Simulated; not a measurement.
**CH₂BClO with the probe H2: a probe moved round a molecule**

A grid of calculations on CH₂BClO (SMILES ClB1CO1) with the probe H2, to see where the energy is lowest and how it rises around there.

Method: RKS BHLYP-D4/def2-SVPD; program: unnamed code.

## Step 1: Where the work starts

SMILES `ClB1CO1`, 6 atoms, charge 0, spin multiplicity 1.

Atoms are counted from 1 here; the program's logs count them from 0.

Bond lengths: Cl1–B2 1.735 Å, B2–C3 1.518 Å, B2–O4 1.339 Å, C3–O4 1.545 Å, C3–H5 1.102 Å, C3–H6 1.102 Å. Angles: Cl1–B2–C3 157.4°, Cl1–B2–O4 137.5°, C3–B2–O4 65.1°, B2–C3–O4 51.8°, B2–C3–H5 122.5°, B2–C3–H6 122.5°, O4–C3–H5 112.0°, O4–C3–H6 112.0°, H5–C3–H6 114.6°, B2–O4–C3 63.0°.

Geometry (Å):

```mol
CH2BClO
  3D, bonds by distance, orders not assigned

  6  6  0  0  0  0  0  0  0  0999 V2000
   -0.7517   -2.2919    0.6434 Cl  0  0
   -0.3516   -0.6982    0.0870 B   0  0
    0.4142    0.6107    0.0187 C   0  0
   -0.8089    0.1751   -0.8193 O   0  0
    1.3155    0.7375   -0.6021 H   0  0
    0.1826    1.4668    0.6723 H   0  0
  1  2  8  0
  2  3  8  0
  2  4  8  0
  3  4  8  0
  3  5  8  0
  3  6  8  0
M  END
```

This geometry comes from a loose relaxation at PBE in a small basis, which is not shown.

## Step 2: The minimum at this level

input.yaml reads:

```yaml
crystal:
  periodic: [false, false, false]
  atoms:
    - { symbol: Cl, position_ang: [-0.751712, -2.291898, 0.64338] }
    - { symbol: B, position_ang: [-0.351605, -0.698156, 0.086957] }
    - { symbol: C, position_ang: [0.414155, 0.610652, 0.018709] }
    - { symbol: O, position_ang: [-0.808887, 0.175069, -0.819286] }
    - { symbol: H, position_ang: [1.315486, 0.73752, -0.602083] }
    - { symbol: H, position_ang: [0.182553, 1.466813, 0.672334] }
basis:
  gaussian: { orbitals: def2-SVPD }
hamiltonian:
  xc: { name: BHLYP }
  dispersion: d4
output:
  forces: true
relax:
  f_tol: 0.003
  max_steps: 120
```

Started as:

```console
$ dft run input.yaml --threads 1 --pin off --max-ram 2560MiB --backend cpu --events-out ev --progress --plain --runs-dir out
```

The program printed, cut to the lines that bear on the results:

```text
Warning: RAYON_NUM_THREADS=1 ignored (pool sized by the plan → 1); use --threads N
[...]
Functional definition: BHLYP
[...]
1118 factors; integrals over basis functions are off by at most 2.6e-4 eV
[...]
mean field -16307.79904428 eV, -599.3005610542 hartree, gradient 3.1e-5 eV, S^2 0.000000; 0 other end points of the search recorded, 0 dependent functions left out
[...]
reference -16307.79920480 eV, -599.3005669530 hartree; 19, 19 occupied and 87, 87 virtual orbitals, 1118 factors
relax step   1: F+E_penalty+E_count = -16307.91939892 eV  Δ(F+E_penalty+E_count) = +0.000e0 eV  max|allowed force component| = 1.244e0 eV/Å  Δτ_max = 0.0000 Å  (27 SCF iters, accepted)
[...]
relax step   6: F+E_penalty+E_count = -16307.96845521 eV  Δ(F+E_penalty+E_count) = -9.470e-6 eV  max|allowed force component| = 4.955e-3 eV/Å  Δτ_max = 0.0006 Å  (20 SCF iters, accepted)
[...]
relax step   7: F+E_penalty+E_count = -16307.96845837 eV  Δ(F+E_penalty+E_count) = -3.153e-6 eV  max|allowed force component| = 2.060e-3 eV/Å  Δτ_max = 0.0007 Å  (22 SCF iters, accepted)
1118 factors; integrals over basis functions are off by at most 2.5e-4 eV
[...]
mean field -16307.84767641 eV, -599.3023482520 hartree, gradient 1.4e-5 eV, S^2 0.000000; 1 other end points of the search recorded, 0 dependent functions left out
[...]
reference -16307.84783660 eV, -599.3023541389 hartree; 19, 19 occupied and 87, 87 virtual orbitals, 1118 factors
Total energy: -16307.96861856 eV, -599.3067927938 hartree
Atom 0 at    -0.747823    -2.274843     0.637054 Å, force     0.000723     0.002060    -0.000536 eV/Å
Atom 1 at    -0.347749    -0.689336     0.085354 Å, force    -0.000059    -0.001728     0.000939 eV/Å
Atom 2 at     0.403855     0.609642     0.010138 Å, force    -0.000426    -0.001122     0.000263 eV/Å
Atom 3 at    -0.784496     0.176821    -0.798597 Å, force    -0.000277     0.000698    -0.000647 eV/Å
Atom 4 at     1.296226     0.729567    -0.594788 Å, force     0.000043     0.000030    -0.000037 eV/Å
Atom 5 at     0.179976     1.448149     0.660850 Å, force    -0.000005     0.000061     0.000018 eV/Å
Dipole moment:     0.265545     0.120886     0.166885 e Å
```

Wall time 32 s (1 thread of Arm Neoverse V2, shared host); peak memory 0.21 GiB.

Relaxation path:

```
step  energy from step 1 (eV)  largest force component (eV/Å)
   1                   0.0000                          1.2439
   2                  -0.0391                          0.5948
   3                  -0.0484                          0.1309
   4                  -0.0489                          0.0603
   5                  -0.0490                          0.0090
   6                  -0.0491                          0.0050
   7                  -0.0491                          0.0021
```

Bond lengths before and after, largest changes first:

```
  bond  before (Å)  after (Å)  change (Å)
 C3–O4       1.545      1.501      -0.044
 B2–O4       1.339      1.312      -0.027
 C3–H6       1.102      1.085      -0.017
 C3–H5       1.102      1.085      -0.017
 B2–C3       1.518      1.503      -0.015
Cl1–B2       1.735      1.726      -0.009
```

## Step 3: Reference: H₂ by itself

input.yaml reads:

```yaml
crystal:
  periodic: [false, false, false]
  atoms:
    - { symbol: H, position_ang: [0.0, 0.0, -0.02378] }
    - { symbol: H, position_ang: [0.0, 0.0, 0.74378] }
basis:
  gaussian: { orbitals: def2-SVPD }
hamiltonian:
  xc: { name: BHLYP }
  dispersion: d4
output:
  forces: true
relax:
  f_tol: 0.003
  max_steps: 120
```

Started as:

```console
$ dft run input.yaml --threads 1 --pin off --max-ram 2560MiB --backend cpu --events-out ev --progress --plain --runs-dir out
```

The program printed, cut to the lines that bear on the results:

```text
Warning: RAYON_NUM_THREADS=1 ignored (pool sized by the plan → 1); use --threads N
[...]
Functional definition: BHLYP
[...]
128 factors; their error is unknown
[...]
mean field -31.68790832 eV, -1.1645091520 hartree, gradient 4.6e-7 eV, S^2 0.000000; 0 other end points of the search recorded, 0 dependent functions left out
[...]
reference -31.68798115 eV, -1.1645118284 hartree; 1, 1 occupied and 15, 15 virtual orbitals, 128 factors
relax step   1: F+E_penalty+E_count = -31.68966406 eV  Δ(F+E_penalty+E_count) = +0.000e0 eV  max|allowed force component| = 5.194e-1 eV/Å  Δτ_max = 0.0000 Å  (17 SCF iters, accepted)
[...]
relax step   2: F+E_penalty+E_count = -31.69349826 eV  Δ(F+E_penalty+E_count) = -3.834e-3 eV  max|allowed force component| = 4.073e-2 eV/Å  Δτ_max = 0.0079 Å  (16 SCF iters, accepted)
[...]
relax step   3: F+E_penalty+E_count = -31.69352047 eV  Δ(F+E_penalty+E_count) = -2.221e-5 eV  max|allowed force component| = 1.486e-4 eV/Å  Δτ_max = 0.0005 Å  (12 SCF iters, accepted)
128 factors; their error is unknown
[...]
mean field -31.69177410 eV, -1.1646512166 hartree, gradient 8.9e-6 eV, S^2 0.000000; 1 other end points of the search recorded, 0 dependent functions left out
[...]
reference -31.69184638 eV, -1.1646538729 hartree; 1, 1 occupied and 15, 15 virtual orbitals, 128 factors
Total energy: -31.69359276 eV, -1.1647180511 hartree
Atom 0 at     0.000000    -0.000000    -0.016469 Å, force    -0.000000    -0.000000     0.000149 eV/Å
Atom 1 at    -0.000000     0.000000     0.736469 Å, force    -0.000000     0.000000    -0.000149 eV/Å
Dipole moment:    -0.000000     0.000000    -0.000000 e Å
```

Wall time 0.23 s (1 thread of Arm Neoverse V2, shared host); peak memory 0.064 GiB.

The steps of the relaxation:

```
step  energy from step 1 (eV)  largest force component (eV/Å)
   1                   0.0000                          0.5194
   2                  -0.0038                          0.0407
   3                  -0.0039                          0.0001
```

The bond:

```
 bond  before (Å)  after (Å)  change (Å)
H1–H2       0.768      0.753      -0.015
```

## Step 4: Plan of the scan

The probe is moved over a plane parallel to the molecule's main plane, 3.01 Å above it (x and y are the axes of that plane, centred on the molecule).

First coordinate, x of the probe's H atom: 11 values from −2.95 Å. Second coordinate, y of the probe's H atom: 11 values from −2.95 Å.

Nothing else is relaxed (molecule and probe rigid, the probe upright with H nearest the plane). Energies count from molecule and probe far apart, each relaxed in its own basis (no counterpoise correction). Points are written as (first, second).

The probe H2 moves over a plane: parallel to the molecule's main plane, 3.01 Å above it. The molecule is turned into the frame of its main axes, as the inputs below show.

Below, 3 of the grid's runs; all are launched alike.

## Step 5: Grid point (1.77 Å, 2.95 Å)

input.yaml reads:

```yaml
crystal:
  periodic: [false, false, false]
  atoms:
    - { symbol: Cl, position_ang: [1.886799, -0.070266, 0.0] }
    - { symbol: B, position_ang: [0.161047, -0.076765, 0.0] }
    - { symbol: C, position_ang: [-1.228502, -0.648661, 0.0] }
    - { symbol: O, position_ang: [-0.819344, 0.795691, 0.0] }
    - { symbol: H, position_ang: [-1.737861, -0.935795, 0.913646] }
    - { symbol: H, position_ang: [-1.737861, -0.935795, -0.913646] }
    - { symbol: H, position_ang: [1.77, 2.95, 3.01] }
    - { symbol: H, position_ang: [1.77, 2.95, 3.762938] }
basis:
  gaussian: { orbitals: def2-SVPD }
hamiltonian:
  xc: { name: BHLYP }
  dispersion: d4
output:
  forces: true
```

Started as:

```console
$ dft run input.yaml --threads 1 --pin off --max-ram 2560MiB --backend cpu --events-out ev --progress --plain --runs-dir out
```

The program printed, cut to the lines that bear on the results:

```text
Warning: RAYON_NUM_THREADS=1 ignored (pool sized by the plan → 1); use --threads N
[...]
Functional definition: BHLYP
[...]
1183 factors; integrals over basis functions are off by at most 1.4e-3 eV
[...]
mean field -16339.54328637 eV, -600.4671404339 hartree, gradient 3.7e-5 eV, S^2 0.000000; 0 other end points of the search recorded, 0 dependent functions left out
[...]
reference -16339.54347642 eV, -600.4671474180 hartree; 20, 20 occupied and 102, 102 virtual orbitals, 1183 factors
Total energy: -16339.67287551 eV, -600.4719027468 hartree
Atom 0 at     1.886799    -0.070266     0.000000 Å, force    -0.002225     0.005880     0.005269 eV/Å
Atom 1 at     0.161047    -0.076765     0.000000 Å, force    -0.000446    -0.001865     0.000507 eV/Å
Atom 2 at    -1.228502    -0.648661     0.000000 Å, force     0.001538    -0.002129     0.001038 eV/Å
Atom 3 at    -0.819344     0.795691     0.000000 Å, force     0.002362     0.002951     0.000058 eV/Å
Atom 4 at    -1.737861    -0.935795     0.913646 Å, force     0.000581     0.000798    -0.000319 eV/Å
Atom 5 at    -1.737861    -0.935795    -0.913646 Å, force    -0.000021     0.001237     0.000433 eV/Å
Atom 6 at     1.770000     2.950000     3.010000 Å, force    -0.003064    -0.005983    -0.010448 eV/Å
Atom 7 at     1.770000     2.950000     3.762938 Å, force     0.001277    -0.000889     0.003462 eV/Å
Dipole moment:    -0.119109    -0.315068    -0.001547 e Å
```

Run time: 4.3 s. Hardware: 1 thread of Arm Neoverse V2, shared host; peak memory 0.24 GiB.

On the map this point reads −10.7 meV.

## Step 6: The run at (−0.59 Å, 2.36 Å)

input.yaml: that of step 5 with these lines changed.

```diff
@@ -9,4 +9,4 @@
     - { symbol: H, position_ang: [-1.737861, -0.935795, -0.913646] }
-    - { symbol: H, position_ang: [1.77, 2.95, 3.01] }
-    - { symbol: H, position_ang: [1.77, 2.95, 3.762938] }
+    - { symbol: H, position_ang: [-0.59, 2.36, 3.01] }
+    - { symbol: H, position_ang: [-0.59, 2.36, 3.762938] }
 basis:
```

Started as:

```console
$ dft run input.yaml --threads 1 --pin off --max-ram 2560MiB --backend cpu --events-out ev --progress --plain --runs-dir out
```

The program printed, cut to the lines that bear on the results:

```text
Warning: RAYON_NUM_THREADS=1 ignored (pool sized by the plan → 1); use --threads N
[...]
Functional definition: BHLYP
[...]
1183 factors; integrals over basis functions are off by at most 1.4e-3 eV
[...]
mean field -16339.55125752 eV, -600.4674333683 hartree, gradient 3.7e-5 eV, S^2 0.000000; 0 other end points of the search recorded, 0 dependent functions left out
[...]
reference -16339.55144517 eV, -600.4674402642 hartree; 20, 20 occupied and 102, 102 virtual orbitals, 1183 factors
Total energy: -16339.68445088 eV, -600.4723281341 hartree
Atom 0 at     1.886799    -0.070266     0.000000 Å, force    -0.008788     0.001079    -0.000152 eV/Å
Atom 1 at     0.161047    -0.076765     0.000000 Å, force     0.012248    -0.010630     0.004310 eV/Å
Atom 2 at    -1.228502    -0.648661     0.000000 Å, force     0.000824    -0.002093     0.001906 eV/Å
Atom 3 at    -0.819344     0.795691     0.000000 Å, force    -0.004579     0.021696     0.013536 eV/Å
Atom 4 at    -1.737861    -0.935795     0.913646 Å, force     0.001632     0.000879     0.000889 eV/Å
Atom 5 at    -1.737861    -0.935795    -0.913646 Å, force     0.000796     0.001610     0.000142 eV/Å
Atom 6 at    -0.590000     2.360000     3.010000 Å, force    -0.006129    -0.009854    -0.031824 eV/Å
Atom 7 at    -0.590000     2.360000     3.762938 Å, force     0.003996    -0.002687     0.011193 eV/Å
Dipole moment:    -0.118370    -0.315863    -0.006721 e Å
```

Run time: 4.5 s. Hardware: 1 thread of Arm Neoverse V2, shared host; peak memory 0.24 GiB.

Energy on the map's scale: −22.2 meV.

## Step 7: Point (−1.18 Å, 1.18 Å)

input.yaml: that of step 6 with these lines changed.

```diff
@@ -9,4 +9,4 @@
     - { symbol: H, position_ang: [-1.737861, -0.935795, -0.913646] }
-    - { symbol: H, position_ang: [-0.59, 2.36, 3.01] }
-    - { symbol: H, position_ang: [-0.59, 2.36, 3.762938] }
+    - { symbol: H, position_ang: [-1.18, 1.18, 3.01] }
+    - { symbol: H, position_ang: [-1.18, 1.18, 3.762938] }
 basis:
```

Started as:

```console
$ dft run input.yaml --threads 1 --pin off --max-ram 2560MiB --backend cpu --events-out ev --progress --plain --runs-dir out
```

The program printed, cut to the lines that bear on the results:

```text
Warning: RAYON_NUM_THREADS=1 ignored (pool sized by the plan → 1); use --threads N
[...]
Functional definition: BHLYP
[...]
1183 factors; integrals over basis functions are off by at most 1.4e-3 eV
[...]
mean field -16339.55627214 eV, -600.4676176523 hartree, gradient 3.8e-5 eV, S^2 0.000000; 0 other end points of the search recorded, 0 dependent functions left out
[...]
reference -16339.55645497 eV, -600.4676243710 hartree; 20, 20 occupied and 102, 102 virtual orbitals, 1183 factors
Total energy: -16339.69448631 eV, -600.4726969292 hartree
Atom 0 at     1.886799    -0.070266     0.000000 Å, force    -0.014069     0.000428    -0.000874 eV/Å
Atom 1 at     0.161047    -0.076765     0.000000 Å, force     0.024245    -0.017843     0.004698 eV/Å
Atom 2 at    -1.228502    -0.648661     0.000000 Å, force    -0.002206    -0.003807    -0.009354 eV/Å
Atom 3 at    -0.819344     0.795691     0.000000 Å, force    -0.015488     0.021717     0.026004 eV/Å
Atom 4 at    -1.737861    -0.935795     0.913646 Å, force     0.003237    -0.000351     0.005823 eV/Å
Atom 5 at    -1.737861    -0.935795    -0.913646 Å, force     0.002424     0.000823     0.004126 eV/Å
Atom 6 at    -1.180000     1.180000     3.010000 Å, force    -0.000224     0.018654    -0.039973 eV/Å
Atom 7 at    -1.180000     1.180000     3.762938 Å, force     0.002081    -0.019621     0.009549 eV/Å
Dipole moment:    -0.116141    -0.311994    -0.006334 e Å
```

Wall time 4.5 s (1 thread of Arm Neoverse V2, shared host); peak memory 0.24 GiB.

On the map this point reads −32.3 meV.

## Step 8: All points together

121 points were computed. Energies in meV, from molecule and probe far apart, each relaxed in its own basis (no counterpoise correction):

```tsv
y of the probe's H atom (Å) ↓, x of the probe's H atom (Å) →	−2.95	−2.36	−1.77	−1.18	−0.59	0.00	0.59	1.18	1.77	2.36	2.95
2.95	−8.0	−10.5	−13.1	−14.9	−15.2	−14.1	−12.7	−11.6	−10.7	−9.4	−7.9
2.36	−10.5	−14.8	−19.2	−22.2	−22.2	−20.3	−18.1	−16.5	−15.3	−13.7	−11.4
1.77	−13.2	−19.1	−25.3	−29.0	−28.7	−26.1	−23.4	−21.3	−19.7	−18.0	−15.4
1.18	−15.4	−22.1	−28.7	−32.3	−31.2	−28.1	−25.3	−23.0	−21.5	−20.3	−18.1
0.59	−16.4	−21.8	−26.8	−29.6	−28.4	−25.4	−22.8	−21.0	−20.4	−20.2	−19.0
0.00	−15.1	−16.5	−17.8	−20.9	−22.5	−21.5	−19.6	−18.5	−19.0	−19.6	−18.9
−0.59	−12.5	−9.4	−6.9	−11.3	−17.7	−20.1	−19.6	−19.2	−19.7	−19.8	−18.8
−1.18	−11.7	−8.3	−4.4	−8.5	−16.6	−20.8	−21.4	−21.2	−21.0	−20.1	−18.1
−1.77	−11.8	−10.4	−8.7	−12.2	−17.4	−19.9	−20.5	−20.4	−19.8	−18.3	−15.9
−2.36	−10.3	−11.2	−11.8	−13.8	−15.7	−16.1	−16.0	−16.0	−15.5	−14.2	−12.1
−2.95	−7.6	−9.0	−10.1	−11.2	−11.6	−11.4	−11.1	−10.9	−10.6	−9.8	−8.4
```

The largest force on an atom (eV/Å) at each point:

```
y of the probe's H atom (Å) ↓, x of the probe's H atom (Å) →  −2.95  −2.36  −1.77  −1.18  −0.59   0.00   0.59   1.18   1.77   2.36   2.95
                                                        2.95  0.013  0.017  0.022  0.025  0.024  0.020  0.016  0.013  0.012  0.011  0.009
                                                        2.36  0.017  0.024  0.032  0.036  0.034  0.028  0.021  0.017  0.016  0.016  0.015
                                                        1.77  0.020  0.030  0.039  0.043  0.040  0.030  0.021  0.016  0.016  0.016  0.017
                                                        1.18  0.022  0.032  0.041  0.044  0.038  0.029  0.022  0.016  0.016  0.016  0.015
                                                        0.59  0.020  0.030  0.038  0.039  0.034  0.034  0.027  0.024  0.026  0.024  0.018
                                                        0.00  0.022  0.035  0.047  0.043  0.034  0.031  0.032  0.030  0.032  0.028  0.020
                                                       −0.59  0.026  0.050  0.065  0.060  0.040  0.028  0.028  0.026  0.027  0.024  0.018
                                                       −1.18  0.028  0.051  0.066  0.060  0.034  0.023  0.019  0.016  0.017  0.016  0.013
                                                       −1.77  0.026  0.036  0.046  0.038  0.020  0.017  0.015  0.015  0.016  0.016  0.016
                                                       −2.36  0.019  0.023  0.022  0.019  0.015  0.013  0.015  0.017  0.018  0.017  0.015
                                                       −2.95  0.012  0.015  0.015  0.013  0.011  0.011  0.011  0.012  0.013  0.012  0.010
```

On the same grid, charge on the probe (e):

```csv
"y of the probe's H atom (Å) ↓, x of the probe's H atom (Å) →",−2.95,−2.36,−1.77,−1.18,−0.59,0.00,0.59,1.18,1.77,2.36,2.95
2.95,0.002,0.004,0.005,0.006,0.006,0.007,0.006,0.005,0.004,0.003,0.003
2.36,0.004,0.006,0.007,0.008,0.009,0.008,0.008,0.006,0.005,0.004,0.003
1.77,0.005,0.008,0.010,0.011,0.010,0.008,0.006,0.006,0.005,0.004,0.003
1.18,0.007,0.012,0.015,0.014,0.009,0.003,0.001,0.003,0.005,0.004,0.002
0.59,0.010,0.017,0.021,0.016,0.007,−0.003,−0.006,0.000,0.006,0.005,0.001
0.00,0.015,0.026,0.029,0.019,0.006,−0.005,−0.010,−0.002,0.007,0.006,0.001
−0.59,0.021,0.040,0.038,0.019,0.006,−0.003,−0.007,−0.003,0.004,0.004,0.001
−1.18,0.023,0.045,0.034,0.017,0.009,0.002,−0.002,−0.001,0.002,0.003,0.001
−1.77,0.018,0.028,0.025,0.016,0.010,0.006,0.003,0.002,0.003,0.003,0.002
−2.36,0.010,0.014,0.014,0.011,0.009,0.007,0.005,0.004,0.004,0.003,0.003
−2.95,0.004,0.006,0.006,0.006,0.006,0.005,0.005,0.004,0.004,0.003,0.003
```

Energy (meV) at eleven even steps along the easiest path on the interpolated surface, from its minimum near (−1.18 Å, 1.18 Å): −32.4, −31.4, −28.8, −25.6, −22.9, −21.2, −20.3, −20.1, −20.6, −21.3, −21.5.

## Step 9: Summary of results

| quantity | value |
| --- | --- |
| lowest point | (−1.18 Å, 1.18 Å), −32.3 meV |
| highest computed point | (−1.77 Å, −1.18 Å), 27.9 meV above the lowest |
| largest force on an atom (eV/Å) | 0.009 at (2.95 Å, 2.95 Å) to 0.066 at (−1.77 Å, −1.18 Å); 0.044 at the lowest point |
| charge on the probe (e) | −0.010 at (0.59 Å, 0.00 Å) to 0.045 at (−2.36 Å, −1.18 Å); 0.014 at the lowest point |
| time for the whole task | 10 min on 1 thread, shared host |

**Reading.** The lowest computed point is at (−1.18 Å, 1.18 Å), −32.3 meV from molecule and probe far apart, each relaxed in its own basis (no counterpoise correction). The grid is coarse, so the true minimum lies between grid points and may sit elsewhere than the lowest one. There is a further well near (0.59 Å, −1.18 Å) (10.9 meV above the lowest at that grid point). The highest computed point, (−1.77 Å, −1.18 Å), lies 27.9 meV above the lowest. On the interpolated surface the easiest way out of the lowest well to the well at (0.59 Å, −1.18 Å) passes a barrier of about 12 meV. Near the minimum the curvatures are about 0.013 and 0.019 eV/Å² along the soft and the stiff direction. Without a counterpoise correction the wells come out somewhat too deep.
